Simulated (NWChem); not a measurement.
**CH6N2 (methylhydrazine) at r2SCAN/cc-pVDZ**

What is the electronic atomisation energy of CH6N2 (methylhydrazine) at r2SCAN/cc-pVDZ? 

The results are computed with NWChem 7.3.0.

## 1. Starting point

CH6N2: 9 atoms, total charge 0, spin state singlet. As SMILES, `CNN`. The shape is that of a PBE0-D4/def2-TZVP optimisation.

Bond lengths: C1–N2 1.445 Å, N2–N3 1.412 Å, C1–H4 1.102 Å, C1–H5 1.093 Å, C1–H6 1.091 Å, N2–H7 1.015 Å, N3–H8 1.017 Å, N3–H9 1.011 Å. Some angles: C1–N2–N3 110.6°, C1–N2–H7 109.7°, N3–N2–H7 111.5°, N2–C1–H4 114.0°, N2–C1–H5 108.8°, N2–C1–H6 109.0°, N2–N3–H8 112.5°, N2–N3–H9 108.7°, H4–C1–H5 108.3°, H4–C1–H6 107.9°.

## 2. A single-point energy at r2SCAN/cc-pVDZ (run 1)

ch6n2.nw reads:

```
start ch6n2
memory total 2200 mb
charge 0

geometry noautosym nocenter noautoz
   C    -0.632300    0.772800   -0.416900
   N     0.617000    0.174400   -0.007000
   N     0.386900   -0.878100    0.905200
   H    -1.339400    0.063700   -0.877000
   H    -0.423200    1.566400   -1.138500
   H    -1.118900    1.213000    0.454700
   H     1.126500   -0.146800   -0.824300
   H     0.164900   -1.755100    0.439600
   H     1.218500   -1.010300    1.464200
end

basis spherical bse
   * library cc-pVDZ
end

dft
   xc r2scan
   grid fine
   convergence energy 0.01
   maxiter 100
   mulliken
   print low
end

task dft energy
```

Command:

```console
$ nwchem ch6n2.nw > ch6n2.out
```

The log of the run:

```text
Northwest Computational Chemistry Package (NWChem) 7.3.0
             --------------------------------------------------------

           Job information
           ---------------

    nwchem branch   = 7.3.0
    use scalapack   = T
    input           = ch6n2.nw
    prefix          = ch6n2.
    data base       = ./ch6n2.db
    status          = startup
    nproc           =        1

           Memory information
           ------------------

[... 5 lines left out ...]
    hardfail = no
[... 35 lines left out ...]
            Nuclear Dipole moment (a.u.)
[... 103 lines left out ...]
         Total DFT energy =     -151.086415781211
[... 1 line left out ...]
           Coulomb energy =      156.967633663812
[... 1 line left out ...]
 Nuclear repulsion energy =       84.563485869253
[... 17 lines left out ...]
     -------------------------------------------
      Total Density - Lowdin Population Analysis
     -------------------------------------------

    Atom       Charge   Shell Charges
 -----------   ------   -------------------------------------------------------
    1 C    6     6.07   1.88  0.57  0.37  1.86  1.18  0.20
    2 N    7     7.01   1.90  0.69  0.51  2.22  1.58  0.11
    3 N    7     7.04   1.90  0.69  0.52  2.20  1.63  0.09
[... 5 lines of this table left out ...]
    9 H    1     0.97   0.61  0.21  0.14

 Task  times  cpu:       10.3s     wall:       10.3s
 Total times  cpu:       10.4s     wall:       10.4s
```

It took 11 s on 1 thread of Intel Xeon Platinum 8488C (Sapphire Rapids), shared host; peak memory 0.11 GiB.

## 3. The C atom at the same level (run 2)

c.xyz reads:

```xyz
1
C
C      0.000000     0.000000     0.000000
```

c.nw reads:

```
start c
title "C"
memory total 2200 mb

geometry units angstroms noautosym nocenter noautoz
  load format xyz c.xyz
end

basis spherical bse
  C library cc-pVDZ
end

dft
  xc r2scan
  mult 3
  grid fine
  convergence energy 1e-10
  iterations 100
  mulliken
  noprint "final vectors analysis"
end

task dft
```

Run the same way, it converges to -37.82628 Eh (log not shown).

Run 3 isn't shown in full; the table further down has it.

## 4. The N atom at the same level (run 4)

input.nw reads:

```
echo
start input
title "N"
memory 2200 mb
geometry units angstroms noautosym nocenter noautoz
N     0.000000    0.000000    0.000000
end
basis spherical bse
N library cc-pVDZ
end
dft
xc r2scan
mult 4
grid fine
convergence energy 1e-10
iterations 100
mulliken
noprint "final vectors analysis"
end
task dft energy
```

Run the same way, it converges to -54.56785 Eh (log not shown).

## 5. Overview of the runs

```
run             level  SCF convergence threshold  partner  energy (Eh)  wall time
  1    r2SCAN/cc-pVDZ                       0.01     base  -151.086416       11 s
  2  U-r2SCAN/cc-pVDZ                      1e-10    atoms   -37.826281     0.84 s
  3  U-r2SCAN/cc-pVDZ                      1e-08    atoms    -0.499208     0.66 s
  4  U-r2SCAN/cc-pVDZ                      1e-10    atoms   -54.567847      0.8 s
```

## 6. What came out

Level: r2SCAN/cc-pVDZ.

| quantity | value |
| --- | --- |
| N atom: total energy | -54.56785 Eh |
| N atom: ⟨S²⟩ | 3.753 |
| electronic atomisation energy | 30.727 eV |

**Reading.** Taking the molecule apart into free atoms costs 30.73 eV (709 kcal/mol), before zero-point energy and without spin-orbit coupling. All runs together took 13 s, the longest 11 s.
